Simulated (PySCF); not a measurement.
# sec-butyl formate (C5H10O2): runs on many settings

Aim: see how sec-butyl formate (C5H10O2) (`CC[C@@H](C)OC=O`) answers to the choice of functional, basis, grid and SCF options.

Computed with PySCF 2.14.0, with density-fitted response routines of our own, on a single molecule, in the gas phase or a continuum. Atoms are numbered from 0 throughout.

**1. Starting geometry**

17 atoms, charge 0, multiplicity 1; geometry from: GFN2-xTB.

Bonds of the start (Å): C0–C1 1.52, C1–C2 1.53, C2–C3 1.52, C2–O4 1.44, O4–C5 1.31, C5–O6 1.20, C0–H7 1.09, C0–H8 1.09, C0–H9 1.09, C1–H10 1.09, C1–H11 1.09, C2–H12 1.10, C3–H13 1.09, C3–H14 1.09, C3–H15 1.09, C5–H16 1.11.

**2. Indirect couplings: PBE0/3-21G**

What the job is given:

```
{"job": {"kind": "j", "xc": "PBE0", "basis": "3-21G"}, "charge": 0, "multiplicity": 1}
C      1.656631     1.383717     0.158879
C      1.281028    -0.092164     0.209261
C     -0.207157    -0.316322    -0.048636
C     -0.566470    -1.795943    -0.127913
O     -0.929262     0.289210     1.044545
C     -2.129265     0.764554     0.794917
O     -2.711435     0.761109    -0.250223
H      1.449078     1.798413    -0.825189
H      2.714909     1.511505     0.371617
H      1.086246     1.942541     0.896522
H      1.524408    -0.500605     1.191181
H      1.846125    -0.645203    -0.542153
H     -0.517958     0.188200    -0.972402
H     -1.634045    -1.910775    -0.299613
H     -0.028272    -2.263484    -0.947306
H     -0.302581    -2.294622     0.801765
H     -2.538980     1.191898     1.728118
```

Level: PBE0/3-21G indirect spin-spin coupling, non-relativistic, gas phase.

The run is started by

```bash
OMP_NUM_THREADS=1 python probes_run.py task.json out
```

This one command runs all jobs of the session in turn.

Standard output:

```text
coarse grid: 13808 points
cycle   1  E = -344.5278396689  dE =  8.242e-01  |g| = 8.511e-01  |ddm| = 3.788e+00
cycle   2  E = -344.2142997169  dE =  3.135e-01  |g| = 1.549e+00  |ddm| = 1.900e+00
cycle   3  E = -344.6579236949  dE = -4.436e-01  |g| = 3.067e-01  |ddm| = 1.387e+00
cycle   4  E = -344.6758537343  dE = -1.793e-02  |g| = 6.220e-02  |ddm| = 2.940e-01
cycle   5  E = -344.6764348987  dE = -5.812e-04  |g| = 2.026e-02  |ddm| = 4.879e-02
cycle   6  E = -344.6765246762  dE = -8.978e-05  |g| = 4.114e-03  |ddm| = 1.784e-02
cycle   7  E = -344.6765282926  dE = -3.616e-06  |g| = 7.672e-04  |ddm| = 4.452e-03
final grid: 132176 points
cycle   8  E = -344.7085371128  dE = -2.361e-05  |g| = 9.153e-03  |ddm| = 1.946e-02
cycle   9  E = -344.7085246799  dE =  1.243e-05  |g| = 1.234e-02  |ddm| = 1.772e-02
cycle  10  E = -344.7085540718  dE = -2.939e-05  |g| = 2.140e-03  |ddm| = 1.031e-02
cycle  11  E = -344.7085549354  dE = -8.636e-07  |g| = 3.342e-04  |ddm| = 1.776e-03
cycle  12  E = -344.7085549541  dE = -1.869e-08  |g| = 1.014e-04  |ddm| = 3.422e-04
cycle  13  E = -344.7085549562  dE = -2.124e-09  |g| = 1.593e-05  |ddm| = 1.112e-04
cycle  14  E = -344.7085549563  dE = -5.934e-11  |g| = 4.521e-06  |ddm| = 2.271e-05
converged SCF energy = -344.7085549563

Indirect spin-spin couplings (Hz)
  i      j    bonds     total        FC       PSO       DSO        SD
  0 C    1 C    1     29.849    29.687    -0.037     0.199         -
  0 C    2 C    2     -1.642    -1.597    -0.084     0.039         -
  0 C    3 C    3      3.175     3.226     0.012    -0.064         -
  0 C    4 O    3     -0.604    -0.616     0.033    -0.021         -
  0 C    7 H    1     98.288    96.348     1.169     0.772         -
  0 C    8 H    1     98.276    96.362     1.185     0.729         -
  0 C    9 H    1    100.428    98.547     1.085     0.797         -
  0 C   10 H    2     -3.596    -3.608     0.149    -0.137         -
  0 C   11 H    2     -4.067    -4.046     0.137    -0.158         -
  0 C   12 H    3      2.669     2.540    -0.002     0.130         -
  0 C   13 H    4      0.828     0.987     0.144    -0.303         -
  0 C   15 H    4     -0.336    -0.221     0.120    -0.236         -
  1 C    2 C    1     34.953    35.175    -0.503     0.282         -
  1 C    3 C    2      0.272     0.372    -0.121     0.021         -
  1 C    4 O    2     -5.951    -5.931     0.014    -0.034         -
  1 C    5 C    3      2.192     2.237     0.025    -0.069         -
  1 C    7 H    2     -3.858    -3.865     0.119    -0.111         -
  1 C    8 H    2     -3.357    -3.373     0.150    -0.134         -
  1 C    9 H    2     -4.429    -4.483     0.138    -0.083         -
  1 C   10 H    1    104.233   102.243     0.939     1.051         -
  1 C   11 H    1    102.769   100.738     1.010     1.022         -
  1 C   12 H    2     -2.303    -2.334     0.009     0.021         -
  1 C   13 H    3      6.334     6.574     0.149    -0.388         -
  1 C   14 H    3      0.828     0.784    -0.024     0.068         -
  1 C   15 H    3      2.342     2.297    -0.037     0.082         -
  1 C   16 H    4     -0.409    -0.220     0.115    -0.305         -
  2 C    3 C    1     32.643    32.786    -0.400     0.256         -
  2 C    4 O    1     18.327    19.130    -0.616    -0.187         -
  2 C    5 C    2     -2.087    -1.838    -0.249     0.001         -
  2 C    6 O    3     -0.845    -1.212     0.381    -0.014         -
  2 C    7 H    3      1.884     1.826    -0.085     0.142         -
  2 C    8 H    3      7.508     7.710     0.138    -0.339         -
  2 C    9 H    3      1.932     1.876    -0.058     0.115         -
  2 C   10 H    2     -5.402    -5.466    -0.027     0.091         -
  2 C   11 H    2      0.079    -0.040     0.026     0.093         -
  2 C   12 H    1    116.212   114.703     0.111     1.398         -
  2 C   13 H    2     -4.854    -4.849    -0.048     0.043         -
  2 C   14 H    2     -0.441    -0.545     0.072     0.033         -
  2 C   15 H    2     -5.218    -5.226    -0.022     0.030         -
  2 C   16 H    3      3.878     4.317     0.101    -0.540         -
  3 C    4 O    2     -1.459    -1.534     0.096    -0.021         -
  3 C    5 C    3      0.251     0.266     0.001    -0.016         -
  3 C    7 H    4     -0.342    -0.242     0.105    -0.205         -
  3 C    8 H    4      0.277     0.413     0.143    -0.279         -
  3 C    9 H    4     -0.461    -0.319     0.122    -0.264         -
  3 C   10 H    3      1.497     1.472    -0.016     0.041         -
  3 C   11 H    3      1.268     1.195    -0.023     0.096         -
  3 C   12 H    2     -2.121    -2.121     0.027    -0.027         -
  3 C   13 H    1    101.114    99.214     1.054     0.847         -
  3 C   14 H    1     98.630    96.679     1.140     0.811         -
  3 C   15 H    1    101.091    99.164     1.085     0.842         -
  3 C   16 H    4     -0.422    -0.219     0.119    -0.322         -
  4 O    5 C    1     29.222    24.153     5.260    -0.192         -
  4 O    9 H    4     -0.169     0.024     0.044    -0.237         -
  4 O   10 H    3     -1.131    -0.906    -0.098    -0.127         -
  4 O   11 H    3     -6.288    -6.405    -0.087     0.204         -
  4 O   12 H    2     -1.450    -1.102    -0.308    -0.041         -
  4 O   13 H    3     -0.575    -0.525     0.004    -0.054         -
  4 O   14 H    3     -3.959    -4.146    -0.029     0.215         -
  4 O   15 H    3     -0.715    -0.563    -0.076    -0.076         -
  4 O   16 H    2    -32.362   -33.096     0.689     0.046         -
  5 C    6 O    1     25.780    15.584    10.336    -0.140         -
  5 C   10 H    4     -0.499    -0.282     0.079    -0.296         -
  5 C   11 H    4      0.324     0.576     0.114    -0.366         -
  5 C   12 H    3      2.348     2.630    -0.454     0.172         -
  5 C   14 H    4     -0.463    -0.207     0.079    -0.335         -
  5 C   15 H    4     -0.288    -0.155     0.042    -0.174         -
  5 C   16 H    1    145.486   144.282    -0.172     1.375         -
  6 O   12 H    4      0.285     0.131     0.385    -0.231         -
  6 O   15 H    5      0.157     0.014     0.011     0.132         -
  6 O   16 H    2     -3.330    -5.325     1.655     0.339         -
  7 H    8 H    2    -14.032   -12.647     1.046    -2.431         -
  7 H    9 H    2    -13.592   -12.345     0.951    -2.199         -
  7 H   10 H    3      8.403    10.032     1.043    -2.672         -
  7 H   11 H    3      2.719     2.994     0.042    -0.318         -
  7 H   12 H    4      0.707    -0.261    -0.783     1.751         -
  7 H   13 H    5     -0.574    -0.089     0.409    -0.893         -
  7 H   14 H    5     -0.209     0.035     0.192    -0.436         -
  7 H   15 H    5     -0.568     0.064     0.523    -1.155         -
  7 H   16 H    6     -0.501    -0.012     0.251    -0.740         -
  8 H    9 H    2    -14.201   -12.868     1.018    -2.350         -
  8 H   10 H    3      2.395     2.636     0.046    -0.287         -
  8 H   11 H    3      2.295     2.624     0.096    -0.425         -
  8 H   12 H    4     -1.010    -0.253     0.562    -1.320         -
  8 H   13 H    5     -0.424     0.276     0.567    -1.267         -
  8 H   14 H    5     -0.443    -0.003     0.387    -0.827         -
  8 H   15 H    5     -0.506    -0.060     0.407    -0.853         -
  8 H   16 H    6     -0.593    -0.038     0.345    -0.900         -
  9 H   10 H    3      2.592     2.810     0.031    -0.249         -
  9 H   11 H    3      8.758    10.387     1.037    -2.666         -
  9 H   12 H    4     -0.264    -0.196    -0.034    -0.034         -
  9 H   13 H    5     -0.699    -0.080     0.479    -1.098         -
  9 H   14 H    5     -0.617     0.025     0.520    -1.162         -
  9 H   15 H    5     -0.427     0.016     0.346    -0.790         -
 10 H   11 H    2    -13.795   -12.896     0.905    -1.804         -
 10 H   12 H    3      6.766     8.254     1.003    -2.491         -
 10 H   13 H    4     -1.165    -0.328     0.584    -1.421         -
 10 H   14 H    4     -0.479    -0.138     0.199    -0.540         -
 10 H   15 H    4      0.542    -0.245    -0.655     1.441         -
 10 H   16 H    5     -0.260     0.329     0.268    -0.856         -
 11 H   12 H    3      1.067     1.170     0.047    -0.150         -
 11 H   13 H    4     -0.612     0.198     0.575    -1.385         -
 11 H   14 H    4      1.022     0.206    -0.717     1.534         -
 11 H   15 H    4     -0.338    -0.182     0.041    -0.197         -
 12 H   13 H    3      3.117     3.076    -0.117     0.158         -
 12 H   14 H    3      1.559     1.614    -0.024    -0.031         -
 12 H   15 H    3      7.322     8.858     0.987    -2.523         -
 12 H   16 H    4     -2.477    -1.087     0.567    -1.958         -
 13 H   14 H    2    -14.460   -13.217     0.982    -2.225         -
 13 H   15 H    2    -13.487   -12.298     0.947    -2.136         -
 13 H   16 H    5     -0.401     0.217     0.248    -0.867         -
 14 H   15 H    2    -14.054   -12.779     0.995    -2.270         -
 14 H   16 H    5     -0.152     0.845     0.598    -1.595         -
 15 H   16 H    5     -0.432     0.181     0.283    -0.896         -
```

It took 8.5 s on 1 thread of Intel Xeon Platinum 8488C, shared host; peak memory 0.53 GiB.

The basis is not made for couplings: without tight functions at the nuclei these values are rough.

Couplings of 1 Hz or more over one to four bonds, nine at most for each number, with means over like pairs (isotopes 13C, 1H, 17O):

```csv
pair,bonds,J (Hz),Fermi contact (Hz),dihedral (°)
C5–H16,1,145.5,144.3,–
C2–H12,1,116.2,114.7,–
C1–H10,1,104.2,102.2,–
C1–H11,1,102.8,100.7,–
C3–H13,1,100.3,98.4,–
C0–H7,1,99.0,97.1,–
C1–C2,1,35.0,35.2,–
C2–C3,1,32.6,32.8,–
C0–C1,1,29.8,29.7,–
O4–H16,2,-32.4,-33.1,–
H13–H14,2,-14.0,-12.8,–
H7–H8,2,-13.9,-12.6,–
H10–H11,2,-13.8,-12.9,–
C1–O4,2,-6.0,-5.9,–
C2–H10,2,-5.4,-5.5,–
C0–H11,2,-4.1,-4.0,–
C1–H7,2,-3.9,-3.9,–
C0–H10,2,-3.6,-3.6,–
H10–H12,3,6.8,8.3,173
O4–H11,3,-6.3,-6.4,173
H7–H11,3,4.6,5.3,–
H7–H10,3,4.5,5.2,–
H12–H13,3,4.0,4.5,–
C2–H16,3,3.9,4.3,-180
C2–H7,3,3.8,3.8,–
C0–C3,3,3.2,3.2,175
C1–H13,3,3.2,3.2,–
H12–H16,4,-2.5,-1.1,–
```

Means hide unlike values in this fixed geometry: H7–H11 from 2.3 to 8.8 Hz; H7–H10 from 2.4 to 8.4 Hz; H12–H13 from 1.6 to 7.3 Hz. They hold only if the pairs exchange fast.

The spin-dipole term was not solved, so all couplings lack that part.

The response was solved for the nuclei of C, H alone, so couplings that need other nuclei can be missing.

Quadrupole couplings from the field gradients of the same density:

```csv
atom,isotope,eQq/h (MHz),η
O4,17O,-8.825,0.32
O6,17O,8.635,0.22
```

**3. Nuclear shieldings: B97-D/6-31G**

The job, as its differences from that of step 2:

```diff
@@ -1,2 +1,2 @@
-{"job": {"kind": "j", "xc": "PBE0", "basis": "3-21G"}, "charge": 0, "multiplicity": 1}
+{"job": {"kind": "nmr", "xc": "B97-D", "basis": "6-31G", "pop": false, "scf": {"conv": 1e-11}, "grid": 3}, "charge": 0, "multiplicity": 1}
 C      1.656631     1.383717     0.158879
```

Level: GIAO B97-D/6-31G NMR shielding, non-relativistic, gas phase.

Standard output:

```text
final grid: 196840 points
cycle   1  E = -346.4176024749  dE =  8.718e-01  |g| = 1.052e+00  |ddm| = 3.750e+00
cycle   2  E = -345.4207517519  dE =  9.969e-01  |g| = 2.361e+00  |ddm| = 3.478e+00
cycle   3  E = -346.5604626064  dE = -1.140e+00  |g| = 6.700e-01  |ddm| = 2.955e+00
cycle   4  E = -346.6535595992  dE = -9.310e-02  |g| = 1.612e-01  |ddm| = 7.046e-01
cycle   5  E = -346.6576119785  dE = -4.052e-03  |g| = 7.006e-02  |ddm| = 1.617e-01
cycle   6  E = -346.6587646648  dE = -1.153e-03  |g| = 1.109e-02  |ddm| = 6.175e-02
cycle   7  E = -346.6587946060  dE = -2.994e-05  |g| = 3.141e-03  |ddm| = 1.420e-02
cycle   8  E = -346.6587971812  dE = -2.575e-06  |g| = 5.407e-04  |ddm| = 4.888e-03
cycle   9  E = -346.6587972471  dE = -6.592e-08  |g| = 2.521e-04  |ddm| = 8.606e-04
cycle  10  E = -346.6587972634  dE = -1.627e-08  |g| = 4.358e-05  |ddm| = 3.341e-04
cycle  11  E = -346.6587972640  dE = -5.944e-10  |g| = 8.938e-06  |ddm| = 8.738e-05
cycle  12  E = -346.6587972640  dE = -1.580e-11  |g| = 4.721e-06  |ddm| = 1.639e-05
cycle  13  E = -346.6587972640  dE = -7.276e-12  |g| = 5.917e-07  |ddm| = 4.724e-06
converged SCF energy = -346.6587972640

GIAO shielding tensors (ppm)
atom      isotropic    diamagn.    paramagn.     s11        s22        s33       span
  0 C      181.739     246.190     -64.451    169.020    180.820    195.378     26.358
  1 C      163.389     244.242     -80.853    149.565    159.354    181.247     31.682
  2 C      124.455     243.173    -118.718     87.164    134.112    152.088     64.924
  3 C      173.100     248.134     -75.034    153.287    170.302    195.711     42.424
  4 O      101.601     404.499    -302.898    -51.496    156.050    200.248    251.744
  5 C       50.575     250.178    -199.603    -38.227     93.540     96.411    134.638
  6 O      -65.907     397.303    -463.210   -330.769   -182.870    315.918    646.687
  7 H       32.197      30.529       1.668     28.232     30.377     37.981      9.748
  8 H       32.039      29.858       2.181     27.583     29.458     39.074     11.491
  9 H       31.646      30.509       1.137     26.892     31.535     36.510      9.618
 10 H       31.089      31.486      -0.398     27.115     31.006     35.145      8.030
 11 H       31.431      31.562      -0.130     26.388     31.667     36.239      9.852
 12 H       27.643      31.986      -4.343     25.622     27.822     29.484      3.863
 13 H       31.291      30.732       0.559     26.404     30.537     36.931     10.527
 14 H       31.971      30.838       1.133     27.923     29.956     38.034     10.111
 15 H       31.767      30.996       0.771     28.584     30.025     36.692      8.108
 16 H       24.516      26.645      -2.129     20.622     23.219     29.707      9.085
```

Wall time 17 s (1 thread of Intel Xeon Platinum 8488C, shared host); peak memory 0.47 GiB.

The references, computed at this level on geometries of the same kind, shield at (ppm): ¹H TMS 33.16, ¹³C TMS 196.2, ¹⁷O H2O 314.0. Their shielding less the atom's gives the shift. The references are single molecules in the gas phase, so shifts against H2O, NH3, PH3, H3PO4 or CFCl3 are not on the usual liquid scales and can be off by tens of ppm. Atoms listed in one row are averaged.

```csv
atoms,environment,σ (ppm),δ (ppm)
C5,ester carbonyl carbon,50.6,145.6
C2,sp3 CH bonded to O,124.5,71.7
C1,sp3 CH2,163.4,32.8
C3,methyl carbon,173.1,23.1
C0,methyl carbon,181.7,14.4
H16,hydrogen on an ester carbonyl carbon,24.52,8.64
H12,hydrogen on an sp3 CH bonded to O,27.64,5.51
H10,hydrogen on an sp3 CH2,31.09,2.07
H11,hydrogen on an sp3 CH2,31.43,1.73
"H13, H14, H15",hydrogen on a methyl carbon,31.68,1.48
"H7, H8, H9",hydrogen on a methyl carbon,31.96,1.20
O6,ester carbonyl oxygen,-65.9,379.9
O4,ester alkoxy oxygen,101.6,212.4
```

[end of part 1 of 2]
